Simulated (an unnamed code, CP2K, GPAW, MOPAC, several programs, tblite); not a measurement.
# GaAgTeSe from cheap methods to r2SCAN

Aim: run GaAgTeSe through methods of unlike cost and see what each gets.

Computed with MOPAC, tblite, CP2K, the unnamed code, GPAW (versions at each run) (no spin polarisation, static lattice; gaps from single points on the cell relaxed beforehand with r²SCAN, unless a step's input says otherwise).

## Step 1: The starting structure

Symmetry: I2_12_12_1, No. 24, orthorhombic system. Conventional cell: a = 6.099 Å, b = 6.309 Å, c = 11.519 Å, α = 90.00°, β = 90.00°, γ = 90.00°. Ga (site symmetry 2) is surrounded by 2 Se at 2.45 Å and 2 Te at 2.62 Å. Ag (site symmetry 2) has 2 Se at 2.69 Å and 2 Te at 2.77 Å in its first shell of neighbours. Te (site symmetry 2) has 2 Ga at 2.62 Å and 2 Ag at 2.77 Å in its first shell of neighbours. Se (site symmetry 2) is surrounded by 2 Ga at 2.45 Å and 2 Ag at 2.69 Å.

Structure file:

```cif
data_structure
_symmetry_space_group_name_H-M 'P 1'
_symmetry_Int_Tables_number 1
_cell_length_a 7.2402
_cell_length_b 7.2402
_cell_length_c 7.2402
_cell_angle_alpha 130.184
_cell_angle_beta 128.339
_cell_angle_gamma 74.600
_cell_volume 221.61
loop_
_atom_site_label
_atom_site_type_symbol
_atom_site_fract_x
_atom_site_fract_y
_atom_site_fract_z
_atom_site_occupancy
Ga1 Ga 0.13142 0.38142 0.75000 1
Ga2 Ga 0.36858 0.11858 0.25000 1
Ag1 Ag 0.63972 0.88972 0.75000 1
Ag2 Ag 0.86028 0.61028 0.25000 1
Te1 Te 0.25000 0.01399 0.76399 1
Te2 Te 0.75000 0.48601 0.73601 1
Se1 Se 0.46199 0.75000 0.21199 1
Se2 Se 0.03801 0.25000 0.28801 1
```

The structure type (database structure) is imposed and need not be the compound's stable one.

**Question.** The methods are PM6, PM7, GFN1-xTB (tblite), GFN2-xTB (tblite), PBE/DZVP, PBE/SZV, coarse PBE, GLLB-SC, PBE, r2SCAN. What gap does r2SCAN give on this cell, and which other methods (full PBE left aside) come nearest to r2SCAN and farthest in gap, volume and bulk modulus?

```
                                               quantity                                                       value
                                                 r2SCAN                       gap 0.79 eV, 27.70 Å³/atom, B₀ 53 GPa
         gap: nearest and farthest of the other methods  GFN1-xTB (tblite) (-0.08 eV), GFN2-xTB (tblite) (+1.24 eV)
      volume: nearest and farthest of the other methods               GFN1-xTB (tblite) (-2.9 %), PBE/SZV (+11.1 %)
bulk modulus: nearest and farthest of the other methods                  PBE/DZVP (-9 %), GFN1-xTB (tblite) (+26 %)
```

What this shows: For the gap, of the 6 methods compared (full PBE left aside), GFN1-xTB (tblite) comes nearest to r2SCAN and GFN2-xTB (tblite) is farthest. For the volume, of the 4 methods compared (full PBE left aside), GFN1-xTB (tblite) comes nearest to r2SCAN and PBE/SZV is farthest. Among the 4 methods compared for the bulk modulus (full PBE left aside), PBE/DZVP is nearest to r2SCAN and GFN1-xTB (tblite) farthest. A minimal basis or a coarse cutoff and mesh shifts results by its own error, so closeness to r2SCAN can be chance. Cluster runs see only the k-points that fold onto the zone centre, so their gaps can miss the band edges. GLLB-SC is compared with its derivative discontinuity added. PM7, PM6 ended in an unphysical state and are left out of the comparison. No volume is given for coarse PBE, which can hide a larger miss. CPU times: r2SCAN (2.8 min). r2SCAN is a yardstick, not the truth: it usually gives gaps below the measured ones. Spin-orbit coupling is left out throughout.

Hardware used for the timed runs behind this: 1 to 2 threads of Arm Neoverse V2. The hosts were shared, and the unnamed code was a development build.
